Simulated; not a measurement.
**CH4ClGe: ladder of basis sets, by script**

How does the energy of CH4ClGe converge with the basis? Aim: a ladder of basis sets, for CH4ClGe, run from a script.

Computed with an electronic-structure code through its Python package. The levels of theory stand in the script.

## Step 1: The structure

Bond lengths: C1–Ge2 1.895 Å, Ge2–Cl3 2.157 Å, C1–H4 1.114 Å, C1–H5 1.164 Å, Ge2–H6 1.555 Å, Ge2–H7 1.559 Å. Angles: C1–Ge2–Cl3 109.2°, C1–Ge2–H6 110.4°, C1–Ge2–H7 109.1°, Cl3–Ge2–H6 109.1°, Cl3–Ge2–H7 109.2°, H6–Ge2–H7 109.9°, Ge2–C1–H4 109.1°, Ge2–C1–H5 109.8°, H4–C1–H5 105.9°.

ch4clge.xyz, read by the script:

```xyz
7

C    -1.12720   -0.26820   -0.46090
Ge    0.50800   -0.13480    0.48840
Cl    1.78830    1.28980   -0.50270
H    -0.91360   -0.53790   -1.52010
H    -1.64960    0.77160   -0.49570
H     0.25000    0.34050    1.94590
H     1.20520   -1.52900    0.49930
```

## Step 2: Script

The input, basis.py:

```python
'''How the energy of CH4ClGe converges with the basis.'''

import dft

molecule = dft.Crystal.molecule_from_extxyz('ch4clge.xyz')

model = (
    molecule.calculation()
    .functional('B3LYP')
    .spin('collinear', total=1)
)

energies = {}
for basis in ['def2-SVP', 'def2-SVPD', 'def2-TZVP', 'def2-TZVPP']:
    summary = model.basis(gaussian=basis).run().report
    size = summary['n_frozen'] + summary['n_occupied'][0] + summary['n_virtual'][0]
    energies[basis] = (summary['reference_energy_ev'] / 27.211386246, summary['free_energy_ev'] / 27.211386246)
    print(f'{basis:14s} {size:4d} orbitals  reference {energies[basis][0]:14.6f} Ha  total {energies[basis][1]:14.6f} Ha')

last = energies['def2-TZVPP'][1]
for basis, (_, total) in energies.items():
    print(f'{basis:14s} lies {27.211386 * (total - last):9.4f} eV above def2-TZVPP')
```

## Step 3: Running it

Command:

```sh
> python basis.py
```

The log of the run:

```text
def2-SVP         84 orbitals  reference   -2577.295459 Ha  total   -2577.295459 Ha
def2-SVPD       117 orbitals  reference   -2577.307440 Ha  total   -2577.307440 Ha
def2-TZVP       140 orbitals  reference   -2577.765642 Ha  total   -2577.765642 Ha
def2-TZVPP      177 orbitals  reference   -2577.766994 Ha  total   -2577.766994 Ha
def2-SVP       lies   12.8311 eV above def2-TZVPP
def2-SVPD      lies   12.5051 eV above def2-TZVPP
def2-TZVP      lies    0.0368 eV above def2-TZVPP
def2-TZVPP     lies    0.0000 eV above def2-TZVPP
```

It took 36 s on 1 thread of Arm Neoverse V1, shared host; peak memory 0.55 GiB.

## Step 4: What each run gave

One row for each of the 4 runs:

| run | basis | energy (eV) | <S²> | SCF cycles | CPU time (s) |
| --- | --- | --- | --- | --- | --- |
| 1 | def2-SVP | -70131.7822 | 0.75 | 19 | 4.9 |
| 2 | def2-SVPD | -70132.1082 | 0.75 | 19 | 8.8 |
| 3 | def2-TZVP | -70144.5765 | 0.75 | 19 | 9 |
| 4 | def2-TZVPP | -70144.6133 | 0.75 | 20 | 12 |

## Step 5: What came out

| quantity | value |
| --- | --- |
| runs compared | 4 |
| change of the total from set to set | -0.326, -12.468, -0.037 eV |

In words: Against def2-SVP: def2-SVPD -12.0 mHa, def2-TZVP -470.2 mHa and def2-TZVPP -471.5 mHa. The last step alone is -1.35 mHa (these two sets differ little on atoms other than hydrogen). From the first set to the last the time grows from 4.9 to 12.4 s. What to keep in mind:
- The drop along the ladder measures the basis error, and is no property of the molecule.
- The geometry is a force-field or estimated start, not a minimum of this method, and the last set is no limit. Much of the fall in a total is atomic energy, which cancels in bond and reaction energies.
- b3lyp holds the VWN-RPA fit, as in Gaussian; the form of ORCA and Turbomole is b3lyp5.
